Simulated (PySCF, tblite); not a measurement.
# C3H9BO2Si2: geometry, infrared bands and NMR shifts

Wanted: the infrared bands and NMR shifts of C3H9BO2Si2 (`OB(O)[C@H]1C=C[SiH2][SiH2]1`), by calculation.

Computed with tblite 0.8.0 and PySCF 2.14.0, with density-fitted response routines of our own, on a single molecule in the gas phase. Atoms are numbered from 0 throughout.

**1. The molecule as given**

17 atoms, charge 0, multiplicity 1; geometry from: force field or distance geometry start.

Bonds of the start (Å): O0–B1 1.45, B1–O2 1.48, B1–C3 1.59, C3–C4 1.52, C4–C5 1.35, C5–Si6 1.83, Si6–Si7 2.18, Si7–C3 1.86, O0–H8 0.99, O2–H9 0.99, C3–H10 1.12, C4–H11 1.08, C5–H12 1.10, Si6–H13 1.47, Si6–H14 1.47, Si7–H15 1.46, Si7–H16 1.47.

**2. Optimising the geometry with GFN2-xTB**

Job settings and geometry (Å):

```
{"job": {"kind": "relax", "xc": "GFN2-xTB", "basis": "xTB"}, "charge": 0, "multiplicity": 1}
O      1.534900     1.754600    -0.495600
B      1.794000     0.371300    -0.144500
O      3.188800    -0.105200    -0.042900
C      0.596300    -0.632900     0.146900
C     -0.238900    -0.133000     1.318200
C     -1.531900     0.205500     1.154000
Si    -2.283100     0.023200    -0.505300
Si    -0.462500    -0.818900    -1.370300
H      1.507200     2.237500     0.370600
H      3.434700     0.059600     0.900200
H      1.006900    -1.638300     0.416900
H      0.218000    -0.031800     2.291400
H     -2.113800     0.583000     2.001800
H     -2.615500     1.327700    -1.084200
H     -3.394300    -0.938100    -0.481600
H      0.011200    -0.013600    -2.492400
H     -0.658900    -2.238600    -1.707400
```

The run is started by

```bash
OMP_NUM_THREADS=1 python probes_run.py task.json out
```

The driver reads the jobs from task.json and runs them one after another.

What it wrote:

```text
step      E/eV     max force
  0    -647.84904    2.555
  1    -648.19244    1.518
  2    -648.30202    0.681
  3    -648.35048    0.959
  4    -648.40686    0.611
  5    -648.47561    0.693
  6    -648.52125    0.646
  7    -648.57257    0.630
  8    -648.61332    0.552
  9    -648.65629    0.599
 10    -648.69902    0.608
 11    -648.74223    0.691
 12    -648.78827    0.615
 13    -648.83121    0.887
 14    -648.88310    1.208
 15    -648.94279    1.200
 16    -649.04089    0.824
 17    -649.10845    0.824
 18    -649.19086    0.698
 19    -649.23671    1.156
 20    -649.22989    2.166
 21    -649.31586    0.487
 22    -649.34854    0.535
 23    -649.39043    0.684
 24    -649.40614    0.365
 25    -649.42200    0.333
 26    -649.44285    0.460
 27    -649.45505    0.408
 28    -649.46785    0.280
 29    -649.47569    0.310
 30    -649.48437    0.259
 31    -649.49103    0.234
 32    -649.49512    0.134
 33    -649.49712    0.107
 34    -649.49884    0.109
 35    -649.50080    0.097
 36    -649.50227    0.079
 37    -649.50350    0.108
 38    -649.50472    0.124
 39    -649.50658    0.123
 40    -649.50934    0.146
 41    -649.51272    0.126
 42    -649.51580    0.109
 43    -649.51828    0.107
 44    -649.52080    0.118
 45    -649.52383    0.140
 46    -649.52648    0.107
 47    -649.52801    0.109
 48    -649.52889    0.079
 49    -649.52974    0.076
 50    -649.53069    0.076
 51    -649.53155    0.069
 52    -649.53225    0.106
 53    -649.53285    0.050
 54    -649.53338    0.049
 55    -649.53373    0.042
 56    -649.53394    0.042
 57    -649.53416    0.033
 58    -649.53444    0.044
 59    -649.53474    0.044
 60    -649.53495    0.036
 61    -649.53512    0.033
 62    -649.53531    0.036
 63    -649.53554    0.042
 64    -649.53574    0.034
 65    -649.53589    0.037
 66    -649.53603    0.032
 67    -649.53623    0.033
 68    -649.53646    0.042
 69    -649.53665    0.039
 70    -649.53678    0.031
 71    -649.53688    0.029
 72    -649.53700    0.026
 73    -649.53714    0.037
 74    -649.53730    0.041
 75    -649.53749    0.035
 76    -649.53773    0.040
 77    -649.53801    0.047
 78    -649.53826    0.038
 79    -649.53848    0.038
 80    -649.53870    0.037
 81    -649.53898    0.039
 82    -649.53941    0.055
 83    -649.54003    0.072
 84    -649.54080    0.075
 85    -649.54150    0.061
 86    -649.54195    0.066
 87    -649.54220    0.041
 88    -649.54244    0.047
 89    -649.54273    0.055
 90    -649.54317    0.049
 91    -649.54355    0.041
 92    -649.54380    0.035
 93    -649.54399    0.033
 94    -649.54418    0.051
 95    -649.54441    0.053
 96    -649.54468    0.057
 97    -649.54497    0.047
 98    -649.54524    0.047
 99    -649.54547    0.046
100    -649.54569    0.043
101    -649.54590    0.041
102    -649.54610    0.035
103    -649.54628    0.027
104    -649.54639    0.020
105    -649.54649    0.027
106    -649.54661    0.026
107    -649.54679    0.041
108    -649.54699    0.039
109    -649.54715    0.027
110    -649.54722    0.026
111    -649.54727    0.022
112    -649.54734    0.019
113    -649.54740    0.012
114    -649.54743    0.014
115    -649.54745    0.012
116    -649.54747    0.009
```

Along the way: (not every step is listed)

```tsv
step	energy from step 0 (eV)	largest force (eV/Å)
0	0.0000	2.5549
1	-0.3434	1.5185
2	-0.4530	0.6809
3	-0.5014	0.9588
4	-0.5578	0.6111
5	-0.6266	0.6931
6	-0.6722	0.6462
7	-0.7235	0.6300
8	-0.7643	0.5520
18	-1.3418	0.6979
28	-1.6188	0.2804
38	-1.6557	0.1242
48	-1.6799	0.0792
58	-1.6854	0.0438
68	-1.6874	0.0418
78	-1.6892	0.0377
88	-1.6934	0.0468
98	-1.6962	0.0471
108	-1.6980	0.0387
111	-1.6982	0.0218
112	-1.6983	0.0193
113	-1.6984	0.0122
114	-1.6984	0.0139
115	-1.6984	0.0119
116	-1.6984	0.0086
```

Close pairs (by a distance rule), those that changed most:

```tsv
bond	before (Å)	after (Å)	change (Å)
Si6–Si7	2.184	2.305	+0.121
B1–O2	1.477	1.357	-0.120
O0–B1	1.450	1.360	-0.091
C3–Si7	1.859	1.929	+0.069
C5–Si6	1.831	1.879	+0.048
O0–H8	0.992	0.958	-0.034
O2–H9	0.988	0.958	-0.030
C3–C4	1.523	1.494	-0.029
```

The final coordinates are the input of the step that follows.

**3. Infrared spectrum with GFN2-xTB**

Job settings and geometry (Å):

```
{"job": {"kind": "ir", "xc": "GFN2-xTB", "basis": "xTB"}, "charge": 0, "multiplicity": 1}
O      1.243497     1.659400     0.076333
B      1.656969     0.366287     0.150226
O      2.950524    -0.011158    -0.012471
C      0.553277    -0.749758     0.351630
C     -0.415565    -0.368727     1.423751
C     -1.640439     0.103960     1.203652
Si    -2.238401     0.199657    -0.574777
Si    -0.363245    -0.902318    -1.338300
H      1.911077     2.328011    -0.082179
H      3.591898     0.677539    -0.194101
H      1.044979    -1.684882     0.628298
H     -0.038196    -0.471905     2.437351
H     -2.253748     0.398009     2.044151
H     -2.458939     1.585979    -1.012895
H     -3.538206    -0.477059    -0.722263
H      0.418874    -0.305337    -2.433257
H     -0.431354    -2.335668    -1.669314
```

What it wrote:

```text
mode    cm-1     km/mol
  1      20.2      1.17
  2      39.6      0.50
  3     118.8      2.25
  4     153.1      1.19
  5     250.2     11.79
  6     304.0      3.14
  7     339.0     43.08
  8     375.9      6.75
  9     441.7      2.51
 10     454.8     11.68
 11     470.2     11.56
 12     506.7     51.47
 13     511.7     37.49
 14     528.5     16.89
 15     549.5     11.99
 16     565.5    131.65
 17     590.6    216.47
 18     602.5    344.28
 19     650.5     98.33
 20     704.3     47.23
 21     732.3     44.64
 22     796.0     69.96
 23     807.0    254.35
 24     833.8    147.40
 25     844.3     96.84
 26     917.7    233.07
 27     926.9      5.75
 28     949.8     75.86
 29    1015.5     50.90
 30    1071.5     47.10
 31    1154.3      2.31
 32    1220.5    104.19
 33    1248.5    253.86
 34    1273.0    406.68
 35    1322.4      6.99
 36    1634.3     95.75
 37    2145.2     45.71
 38    2163.4    814.71
 39    2172.4    198.26
 40    2185.0    325.66
 41    2951.9     32.72
 42    2990.7     82.77
 43    3049.5     63.59
 44    3590.1      4.31
 45    3599.3      1.71
```

Which atoms move in the most intense modes:

```tsv
cm⁻¹	km/mol	atoms
591	216.5	C4 22 %, H15 15 %, H16 12 %, Si7 12 %
602	344.3	B1 42 %, H9 11 %
807	254.3	H14 24 %, H13 24 %, H15 22 %, H16 21 %
918	233.1	H9 44 %, H8 44 %
1248	253.9	B1 65 %, O0 13 %
1273	406.7	B1 41 %, H10 20 %, C3 18 %
2163	814.7	H14 57 %, H16 23 %, H15 14 %
2185	325.7	H13 76 %, H14 12 %
```

**4. Shielding tensors: PBE0/pcSseg-1**

Settings changed since step 3:

```diff
@@ -1,2 +1,2 @@
-{"job": {"kind": "ir", "xc": "GFN2-xTB", "basis": "xTB"}, "charge": 0, "multiplicity": 1}
+{"job": {"kind": "nmr", "xc": "PBE0", "basis": "pcSseg-1"}, "charge": 0, "multiplicity": 1}
 O      1.243497     1.659400     0.076333
```

Method: GIAO PBE0/pcSseg-1 NMR shielding, non-relativistic, gas phase.

What it wrote:

```text
coarse grid: 15344 points
cycle   1  E = -873.2601771322  dE =  1.026e+00  |g| = 9.078e-01  |ddm| = 3.771e+00
cycle   2  E = -873.1439803650  dE =  1.162e-01  |g| = 1.210e+00  |ddm| = 1.583e+00
cycle   3  E = -873.4172777674  dE = -2.733e-01  |g| = 5.990e-02  |ddm| = 9.720e-01
cycle   4  E = -873.4177559889  dE = -4.782e-04  |g| = 3.271e-02  |ddm| = 7.147e-02
cycle   5  E = -873.4179906345  dE = -2.346e-04  |g| = 1.072e-02  |ddm| = 4.079e-02
cycle   6  E = -873.4180168484  dE = -2.621e-05  |g| = 3.677e-03  |ddm| = 1.233e-02
cycle   7  E = -873.4180201233  dE = -3.275e-06  |g| = 6.694e-04  |ddm| = 3.266e-03
final grid: 139448 points
cycle   8  E = -873.4817192618  dE = -3.533e-05  |g| = 8.685e-03  |ddm| = 2.583e-02
cycle   9  E = -873.4817047764  dE =  1.449e-05  |g| = 1.190e-02  |ddm| = 1.722e-02
cycle  10  E = -873.4817358188  dE = -3.104e-05  |g| = 6.811e-04  |ddm| = 1.023e-02
cycle  11  E = -873.4817358843  dE = -6.543e-08  |g| = 3.953e-04  |ddm| = 8.934e-04
cycle  12  E = -873.4817359235  dE = -3.925e-08  |g| = 8.143e-05  |ddm| = 3.845e-04
cycle  13  E = -873.4817359249  dE = -1.414e-09  |g| = 2.890e-05  |ddm| = 9.580e-05
cycle  14  E = -873.4817359251  dE = -1.996e-10  |g| = 4.749e-06  |ddm| = 3.550e-05
converged SCF energy = -873.4817359251

GIAO shielding tensors (ppm)
atom      isotropic    diamagn.    paramagn.     s11        s22        s33       span
  0 O      214.046     389.588    -175.542    133.872    246.993    261.273    127.400
  1 B       72.596     196.472    -123.876     54.521     70.093     93.173     38.652
  2 O      216.764     383.463    -166.699    137.919    251.292    261.081    123.161
  3 C      160.752     258.035     -97.283    140.968    157.441    183.847     42.879
  4 C       23.623     254.900    -231.278    -97.347     23.334    144.881    242.228
  5 C       57.441     259.923    -202.482    -49.021     60.390    160.954    209.974
  6 Si     420.832     880.652    -459.820    378.811    410.726    472.960     94.149
  7 Si     415.388     881.207    -465.819    379.707    395.415    471.044     91.337
  8 H       28.694      31.429      -2.735     22.986     23.667     39.428     16.442
  9 H       28.403      30.035      -1.631     22.709     23.347     39.153     16.444
 10 H       29.471      32.701      -3.230     26.184     26.994     35.234      9.049
 11 H       24.565      31.332      -6.768     22.129     24.579     26.985      4.856
 12 H       25.476      30.117      -4.641     23.944     25.323     27.161      3.217
 13 H       27.275      28.854      -1.579     24.148     24.861     32.817      8.669
 14 H       27.389      28.529      -1.141     23.982     24.562     33.621      9.639
 15 H       27.919      29.780      -1.861     24.255     26.799     32.704      8.448
 16 H       27.626      29.345      -1.718     23.533     25.185     34.161     10.627
```

It took 38 s on 1 thread of Arm Neoverse V1, shared host; peak memory 0.86 GiB.

The references, computed at this level on geometries of the same kind, shield at (ppm): 1H TMS 31.72, 13C TMS 186.9, 29Si TMS 349.2, 17O H2O 336.1, 11B BF3·OEt2 100.1. Their shielding less the atom's gives the shift. The references are single molecules in the gas phase, so shifts against H2O, NH3, PH3, H3PO4 or CFCl3 are not on the usual liquid scales and can be off by tens of ppm. Atoms listed in one row are averaged.

```tsv
atoms	environment	σ (ppm)	δ (ppm)	δ scaled to CDCl3
C4	alkene CH	23.6	163.3	157.5
C5	alkene CH	57.4	129.5	124.5
C3	allylic sp3 CH bonded to B and Si	160.8	26.2	23.6
H11	hydrogen on an alkene CH	24.56	7.15	6.85
H12	hydrogen on an alkene CH	25.48	6.24	5.99
H13	hydrogen on a silicon bonded to C, Si, in a 5-membered ring	27.28	4.44	–
H14	hydrogen on a silicon bonded to C, Si, in a 5-membered ring	27.39	4.33	–
H16	hydrogen on a silicon bonded to C, Si, in a 5-membered ring	27.63	4.09	–
H15	hydrogen on a silicon bonded to C, Si, in a 5-membered ring	27.92	3.80	–
H8, H9	hydrogen on an oxygen bonded to B	28.55	3.17	–
H10	hydrogen on an allylic sp3 CH bonded to B and Si	29.47	2.25	2.22
O0, O2	oxygen bonded to B, H	215.4	120.7	–
B1	boron bonded to C, 2 O	72.6	27.5	–
Si7	silicon bonded to C, Si, 2 H, in a 5-membered ring	415.4	-66.2	–
Si6	silicon bonded to C, Si, 2 H, in a 5-membered ring	420.8	-71.7	–
```

The scaled column applies a straight-line fit of computed shieldings to shifts measured in CDCl3 (root-mean-square error 0.16 ppm for H, 1.9 ppm for C).

The run also stored atomic charges by several schemes (e):

```tsv
atoms	Mulliken	IAO	Hirshfeld	ESP fit
O0, O2	-0.40	-0.55	-0.25	-0.69
B1	0.59	0.50	0.24	0.59
C3	-0.66	-0.53	-0.18	-0.01
C4	-0.11	-0.09	-0.03	-0.26
C5	-0.38	-0.45	-0.16	-0.32
Si6	0.42	0.45	0.23	0.31
Si7	0.33	0.45	0.24	0.10
```

Mayer bond orders: O0–B1 1.22, B1–O2 1.25, B1–C3 0.88, C3–C4 1.05, C4–C5 1.91, C5–Si6 0.91, Si6–Si7 0.92, Si7–C3 0.85.

Ring of atoms C3, C4, C5, Si6, Si7: NICS(0) -2.3, NICS(1) -3.1, NICS(1)zz -2.7 ppm (means of both faces).

**5. What came out**

```
                                                               quantity                                               value
                              strongest single infrared mode (GFN2-xTB)                               2163 cm⁻¹, 815 km/mol
                                           zero-point energy (GFN2-xTB)                                       71.2 kcal/mol
                                 13C shifts against TMS (PBE0/pcSseg-1)                              163.3, 129.5, 26.2 ppm
 1H shifts against TMS (PBE0/pcSseg-1, means over atoms taken as alike)  7.15, 6.24, 4.44, 4.33, 4.09, 3.80, 3.17, 2.25 ppm
17O shifts against H2O (PBE0/pcSseg-1, means over atoms taken as alike)                                           120.7 ppm
                            11B shifts against BF3·OEt2 (PBE0/pcSseg-1)                                            27.5 ppm
                                29Si shifts against TMS (PBE0/pcSseg-1)                                    -66.2, -71.7 ppm
```

Over 116 steps the energy fell by 1.698 eV; of the close pairs, Si6–Si7 changed most, 2.184 to 2.305 Å. No mode is imaginary among the 45: a minimum at this level. The strongest single mode, at 2163 cm⁻¹, moves mainly H14. Unscaled tight-binding wavenumbers are off by several per cent, some by more. Its intensities can rank the bands wrongly. At PBE0/pcSseg-1: The widest tensor belongs to C4: span 242 ppm, with a paramagnetic part of -231 ppm.
